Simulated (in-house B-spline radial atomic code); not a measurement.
# La: excited configurations

Wanted: excitation energies of La as differences of total energies (ΔSCF).

Method: scalar-relativistic (spin-free one-electron X2C) M06-L, spin-polarised, spherical fractional occupations, Fermi nucleus, basis-set limit. Code: in-house B-spline radial atomic code version 1.

## (1) The system

- element: lanthanum (Z = 57)
- charge: 0
- electrons: 57
- configuration: [Xe] 5d1 6s2
- Hamiltonian: scalar-relativistic (X2C)
- nucleus: Fermi, rms radius 4.855 fm

Outer shells as boxes (Hund's rule):

[Xe] 5d1 6s2
```
[Xe] core
5d [↑ ][  ][  ][  ][  ]
6s [↑↓]
```

Where spins are not typed, each open shell is filled with up spins first.

## (2) Reference run

The run's settings:

```ini
Z = 57
electrons = 57.0
configuration = [Xe] 5d1 6s2
hamiltonian = x2c
method = m06l
spin_polarised = True
nucleus = fermi
rms_radius = 4.855
mass_number = 139
atomic_mass = 138.906362927
speed_of_light = 137.035999084
```

The program writes no log. Results of the run, from its result record (rounded, main fields):

```text
status: converged
warnings: ["restarted with heavier damping", "states collapsed into the nucleus by a negative tau potential were left out of the aufbau"]
scf [iteration, energy, orbital gradient]:
  - [1, -8492.25740672, 0.225]
  - [2, -8492.28704608, 0.00513]
  - [3, -8492.28742032, 0.00415]
  - [4, -8492.28759245, 0.00338]
  - [5, -8492.28767456, 0.00278]
  - [6, -8492.28771528, 0.00233]
  - [7, -8492.28773661, 0.00208]
  - [8, -8492.28774824, 0.00183]
  - [9, -8492.28775498, 0.00159]
  - [10, -8492.28775912, 0.00138]
  - [11, -8492.28776182, 0.00119]
  - [12, -8492.28776366, 0.00102]
  - [13, -8492.28776502, 0.00087]
  - [14, -8492.28776602, 0.000741]
  - [15, -8492.28776674, 0.000631]
  - [16, -8492.28776742, 0.000536]
  - [17, -8492.28776944, 0.000175]
  - [18, -8492.28777039, 0.000103]
  - [19, -8492.28777092, 5.09e-05]
  - [20, -8492.28777107, 1.72e-05]
  - [21, -8492.2877711, 1.32e-05]
  - [22, -8492.2877711, 1.5e-05]
  - [23, -8492.2877711, 8.84e-06]
  - [24, -8492.2877711, 8.21e-06]
  - [25, -8492.2877711, 5.19e-06]
  - [26, -8492.2877711, 2.37e-06]
  - [27, -8492.2877711, 3.26e-06]
  - [28, -8492.2877711, 1.83e-06]
  - [29, -8492.2877711, 2.18e-07]
energy [hartree]: {"total": -8492.2877711, "kinetic": 9089.69800782, "nuclear": -20664.2471209, "coulomb": 3287.85388369, "xc": -205.592541734}
orbitals [hartree, bohr; first row names the columns]:
  - ["name", "occ", "eps", "<r>", "<r^2>", "<1/r>", "r_max"]
  - ["1s up", 1.0, -1423.1078, 0.024421, 0.00081996, 65.614, 0.015317]
  - ["1s down", 1.0, -1423.1079, 0.024421, 0.00081996, 65.614, 0.015317]
  - ["2s up", 1.0, -227.42262, 0.10677, 0.013518, 15.041, 0.090736]
  - ["2s down", 1.0, -227.42123, 0.10677, 0.013518, 15.041, 0.090736]
  - ["2p up", 3.0, -203.8282, 0.093916, 0.010783, 13.636, 0.072863]
  - ["2p down", 3.0, -203.82721, 0.093915, 0.010783, 13.636, 0.072862]
  - ["3s up", 1.0, -49.023714, 0.28393, 0.092282, 5.3646, 0.25999]
  - ["3s down", 1.0, -49.023087, 0.28392, 0.09228, 5.3646, 0.25999]
  - ["3p up", 3.0, -41.39679, 0.28226, 0.092468, 4.9455, 0.25458]
  - ["3p down", 3.0, -41.396053, 0.28225, 0.092465, 4.9455, 0.25458]
  - ["3d up", 5.0, -30.392837, 0.25996, 0.079713, 4.647, 0.21073]
  - ["3d down", 5.0, -30.391644, 0.25996, 0.079712, 4.647, 0.21074]
  - ["4s up", 1.0, -10.035646, 0.65391, 0.48189, 2.1833, 0.60927]
  - ["4s down", 1.0, -10.034375, 0.65406, 0.48212, 2.1828, 0.60933]
  - ["4p up", 3.0, -7.5345511, 0.69208, 0.54393, 1.9884, 0.63622]
  - ["4p down", 3.0, -7.5339183, 0.69229, 0.54425, 1.9877, 0.63631]
  - ["4d up", 5.0, -3.8893761, 0.7668, 0.68161, 1.7243, 0.67313]
  - ["4d down", 5.0, -3.8895224, 0.76692, 0.68162, 1.7237, 0.67332]
  - ["5s up", 1.0, -1.4592464, 1.5731, 2.7764, 0.84193, 1.4253]
  - ["5s down", 1.0, -1.4409874, 1.5654, 2.7512, 0.84801, 1.4161]
  - ["5p up", 3.0, -0.846264, 1.8149, 3.7301, 0.71724, 1.5923]
  - ["5p down", 3.0, -0.82270691, 1.8108, 3.7189, 0.72092, 1.5842]
  - ["5d up", 1.0, -0.11275273, 2.9988, 10.836, 0.44125, 2.216]
  - ["6s up", 1.0, -0.13784207, 4.4114, 21.814, 0.2834, 3.8022]
  - ["6s down", 1.0, -0.12974649, 4.4921, 22.67, 0.27817, 3.8168]
sum_r [bohr^k]: {"-1": 370.5397, "1": 44.73434, "2": 95.86962}
```

Wall time 2.1 s (1 thread, shared host).

Meta-GGA runs start from a PBE run whose iterations are not counted.

## (3) [Xe] 6s2 6p1

Settings: those of step 2 with these lines changed.

```diff
@@ -2,3 +2,3 @@
 electrons = 57.0
-configuration = [Xe] 5d1 6s2
+configuration = [Xe] 6s2 6p1
 hamiltonian = x2c
```

Results of the run:

```text
status: converged
warnings: ["restarted with heavier damping", "states collapsed into the nucleus by a negative tau potential were left out of the aufbau"]
iterations: 85
energy [hartree]: {"total": -8492.2048859, "kinetic": 9089.66618984, "nuclear": -20657.8308935, "coulomb": 3281.43032051, "xc": -205.470502712}
orbitals [hartree, bohr; first row names the columns]:
  - ["name", "occ", "eps", "<r>"]
  - ["1s up", 1.0, -1423.2227, 0.024421]
  - ["1s down", 1.0, -1423.2225, 0.024421]
  - ["2s up", 1.0, -227.54094, 0.10677]
  - ["2s down", 1.0, -227.54084, 0.10677]
  - ["2p up", 3.0, -203.94666, 0.093916]
  - ["2p down", 3.0, -203.9464, 0.093916]
  - ["3s up", 1.0, -49.141532, 0.28392]
  - ["3s down", 1.0, -49.141381, 0.28392]
  - ["3p up", 3.0, -41.514638, 0.28225]
  - ["3p down", 3.0, -41.514404, 0.28225]
  - ["3d up", 5.0, -30.510884, 0.25995]
  - ["3d down", 5.0, -30.510604, 0.25995]
  - ["4s up", 1.0, -10.152115, 0.65398]
  - ["4s down", 1.0, -10.15166, 0.654]
  - ["4p up", 3.0, -7.651293, 0.69221]
  - ["4p down", 3.0, -7.6509265, 0.69223]
  - ["4d up", 5.0, -4.0068042, 0.76692]
  - ["4d down", 5.0, -4.0064084, 0.76688]
  - ["5s up", 1.0, -1.5589389, 1.5581]
  - ["5s down", 1.0, -1.5564213, 1.56]
  - ["5p up", 3.0, -0.93436984, 1.788]
  - ["5p down", 3.0, -0.93343611, 1.7929]
  - ["6s up", 1.0, -0.18245768, 4.2727]
  - ["6s down", 1.0, -0.17006325, 4.2818]
  - ["6p up", 1.0, -0.082859687, 5.186]
sum_r [bohr^k]: {"-1": 370.4273, "1": 46.41812, "2": 111.0125}
energy_minus_base [hartree]: 0.0828852044
```

Run time: 3.1 s. Hardware: 1 thread, shared host.

energy_minus_base is the energy less that of the reference run.

## (4) Configuration [Kr] 4d10 5s2 5p5 5d2 6s2

Settings: those of step 3 with these lines changed.

```diff
@@ -2,3 +2,3 @@
 electrons = 57.0
-configuration = [Xe] 6s2 6p1
+configuration = [Kr] 4d10 5s2 5p5 5d2 6s2
 hamiltonian = x2c
```

Results of the run:

```text
status: converged
warnings: ["states collapsed into the nucleus by a negative tau potential were left out of the aufbau"]
iterations: 16
energy [hartree]: {"total": -8491.59632711, "kinetic": 9088.95314082, "nuclear": -20658.1910216, "coulomb": 3283.152849, "xc": -205.511295343}
orbitals [hartree, bohr; first row names the columns]:
  - ["name", "occ", "eps", "<r>"]
  - ["1s up", 1.0, -1423.2139, 0.024421]
  - ["1s down", 1.0, -1423.2113, 0.02442]
  - ["2s up", 1.0, -227.51919, 0.10677]
  - ["2s down", 1.0, -227.51461, 0.10677]
  - ["2p up", 3.0, -203.92584, 0.093915]
  - ["2p down", 3.0, -203.92072, 0.093914]
  - ["3s up", 1.0, -49.118172, 0.28393]
  - ["3s down", 1.0, -49.115047, 0.28392]
  - ["3p up", 3.0, -41.491701, 0.28226]
  - ["3p down", 3.0, -41.487443, 0.28224]
  - ["3d up", 5.0, -30.487923, 0.25996]
  - ["3d down", 5.0, -30.482029, 0.25995]
  - ["4s up", 1.0, -10.128553, 0.6536]
  - ["4s down", 1.0, -10.120166, 0.65419]
  - ["4p up", 3.0, -7.6260769, 0.69164]
  - ["4p down", 3.0, -7.6200862, 0.69228]
  - ["4d up", 5.0, -3.9786493, 0.76609]
  - ["4d down", 5.0, -3.9740353, 0.76585]
  - ["5s up", 1.0, -1.5468258, 1.5678]
  - ["5s down", 1.0, -1.4648785, 1.5495]
  - ["5p up", 3.0, -0.92891121, 1.7921]
  - ["5p down", 2.0, -0.83395359, 1.7922]
  - ["5d up", 2.0, -0.159671, 2.728]
  - ["6s up", 1.0, -0.14744963, 4.2262]
  - ["6s down", 1.0, -0.1275393, 4.4245]
sum_r [bohr^k]: {"-1": 370.4337, "1": 44.99051, "2": 95.88896}
energy_minus_base [hartree]: 0.691443994
```

It took 0.44 s on 1 thread, shared host.

## (5) Configuration [Kr] 4d9 4f1 5s2 5p6 5d1 6s2

Settings: those of step 4 with these lines changed.

```diff
@@ -2,3 +2,3 @@
 electrons = 57.0
-configuration = [Kr] 4d10 5s2 5p5 5d2 6s2
+configuration = [Kr] 4d9 4f1 5s2 5p6 5d1 6s2
 hamiltonian = x2c
```

Results of the run:

```text
status: converged
warnings: ["restarted with heavier damping", "states collapsed into the nucleus by a negative tau potential were left out of the aufbau"]
iterations: 74
energy [hartree]: {"total": -8488.56266636, "kinetic": 9086.01241529, "nuclear": -20649.1812863, "coulomb": 3279.82417217, "xc": -205.21796756}
orbitals [hartree, bohr; first row names the columns]:
  - ["name", "occ", "eps", "<r>"]
  - ["1s up", 1.0, -1423.3787, 0.024421]
  - ["1s down", 1.0, -1423.3781, 0.024421]
  - ["2s up", 1.0, -227.69319, 0.10676]
  - ["2s down", 1.0, -227.66976, 0.10676]
  - ["2p up", 3.0, -204.10187, 0.093909]
  - ["2p down", 3.0, -204.08381, 0.093904]
  - ["3s up", 1.0, -49.212216, 0.28386]
  - ["3s down", 1.0, -49.188917, 0.28377]
  - ["3p up", 3.0, -41.587509, 0.28217]
  - ["3p down", 3.0, -41.561613, 0.28206]
  - ["3d up", 5.0, -30.596004, 0.25979]
  - ["3d down", 5.0, -30.56441, 0.25968]
  - ["4s up", 1.0, -10.196091, 0.65252]
  - ["4s down", 1.0, -10.09937, 0.65254]
  - ["4p up", 3.0, -7.6887973, 0.68999]
  - ["4p down", 3.0, -7.5914862, 0.69018]
  - ["4d up", 5.0, -4.0327776, 0.76186]
  - ["4d down", 4.0, -3.9352379, 0.76321]
  - ["4f up", 1.0, -0.23756826, 1.1028]
  - ["5s up", 1.0, -1.4919878, 1.5539]
  - ["5s down", 1.0, -1.4514604, 1.5623]
  - ["5p up", 3.0, -0.86631445, 1.7915]
  - ["5p down", 3.0, -0.8312147, 1.8019]
  - ["5d up", 1.0, -0.11687836, 2.939]
  - ["6s up", 1.0, -0.13960548, 4.3629]
  - ["6s down", 1.0, -0.12815595, 4.4937]
sum_r [bohr^k]: {"-1": 370.276, "1": 44.78611, "2": 95.31041}
energy_minus_base [hartree]: 3.72510474
```

Wall time 3.3 s (1 thread, shared host).

## (6) Configuration 1s2 2s2 2p6 3s2 3p6 3d10 4s2 4p6 4d10 5s2 5p6 5d0,1 6s0,1 6p0,1

In configurations, two counts after a shell (as in p1,2) give the electrons with spin up and with spin down.

Settings: those of step 5 with these lines changed.

```diff
@@ -2,3 +2,3 @@
 electrons = 57.0
-configuration = [Kr] 4d9 4f1 5s2 5p6 5d1 6s2
+configuration = 1s2 2s2 2p6 3s2 3p6 3d10 4s2 4p6 4d10 5s2 5p6 5d0,1 6s0,1 6p0,1
 hamiltonian = x2c
```

Results of the run:

```text
status: converged
warnings: ["states collapsed into the nucleus by a negative tau potential were left out of the aufbau"]
iterations: 15
energy [hartree]: {"total": -8492.2058986, "kinetic": 9089.62033412, "nuclear": -20662.1124282, "coulomb": 3285.8544067, "xc": -205.568211177}
orbitals [hartree, bohr; first row names the columns]:
  - ["name", "occ", "eps", "<r>"]
  - ["1s up", 1.0, -1423.1434, 0.024421]
  - ["1s down", 1.0, -1423.1439, 0.024421]
  - ["2s up", 1.0, -227.4567, 0.10677]
  - ["2s down", 1.0, -227.4584, 0.10677]
  - ["2p up", 3.0, -203.86253, 0.093915]
  - ["2p down", 3.0, -203.86402, 0.093916]
  - ["3s up", 1.0, -49.05881, 0.28392]
  - ["3s down", 1.0, -49.059694, 0.28393]
  - ["3p up", 3.0, -41.431684, 0.28225]
  - ["3p down", 3.0, -41.432831, 0.28226]
  - ["3d up", 5.0, -30.427174, 0.25996]
  - ["3d down", 5.0, -30.428911, 0.25996]
  - ["4s up", 1.0, -10.069226, 0.65404]
  - ["4s down", 1.0, -10.072095, 0.65389]
  - ["4p up", 3.0, -7.5686901, 0.69223]
  - ["4p down", 3.0, -7.5709227, 0.69207]
  - ["4d up", 5.0, -3.9238496, 0.76676]
  - ["4d down", 5.0, -3.9257933, 0.76684]
  - ["5s up", 1.0, -1.4757273, 1.565]
  - ["5s down", 1.0, -1.4970957, 1.5723]
  - ["5p up", 3.0, -0.85730518, 1.7994]
  - ["5p down", 3.0, -0.88307559, 1.8125]
  - ["5d down", 1.0, -0.14441907, 2.961]
  - ["6s down", 1.0, -0.16387575, 4.4024]
  - ["6p down", 1.0, -0.069602767, 5.5352]
sum_r [bohr^k]: {"-1": 370.502, "1": 45.68727, "2": 106.997}
energy_minus_base [hartree]: 0.0818725048
```

It took 0.44 s on 1 thread, shared host.

## (7) Energies above the reference

| net move | configuration | 2|M_S|+1 | energy above the reference (eV) | largest <r> (bohr) |
| --- | --- | --- | --- | --- |
| 6s → 6p, spins typed | 1s2 2s2 2p6 3s2 3p6 3d10 4s2 4p6 4d10 5s2 5p6 5d0,1 6s0,1 6p0,1 | 4 | 2.228 | 5.54 |
| 5d → 6p | [Xe] 6s2 6p1 | 2 | 2.255 | 5.19 |
| 5p → 5d | [Kr] 4d10 5s2 5p5 5d2 6s2 | 4 | 18.815 | 4.42 |
| 4d → 4f | [Kr] 4d9 4f1 5s2 5p6 5d1 6s2 | 4 | 101.37 | 4.49 |

The lowest of them is 6s → 6p, spins typed at 2.228 eV and the highest 4d → 4f at 101.37 eV. 2 of them lie more than 60 % above minus the reference's highest level (3.068 eV), in the range where a state can decay by emitting an electron. The reference has 2|M_S|+1 = 2; 3 of the configurations differ from it in spin. These are spherical averages at the typed spins, not spectroscopic levels.

Members of this set that are not shown: 10 did not converge.
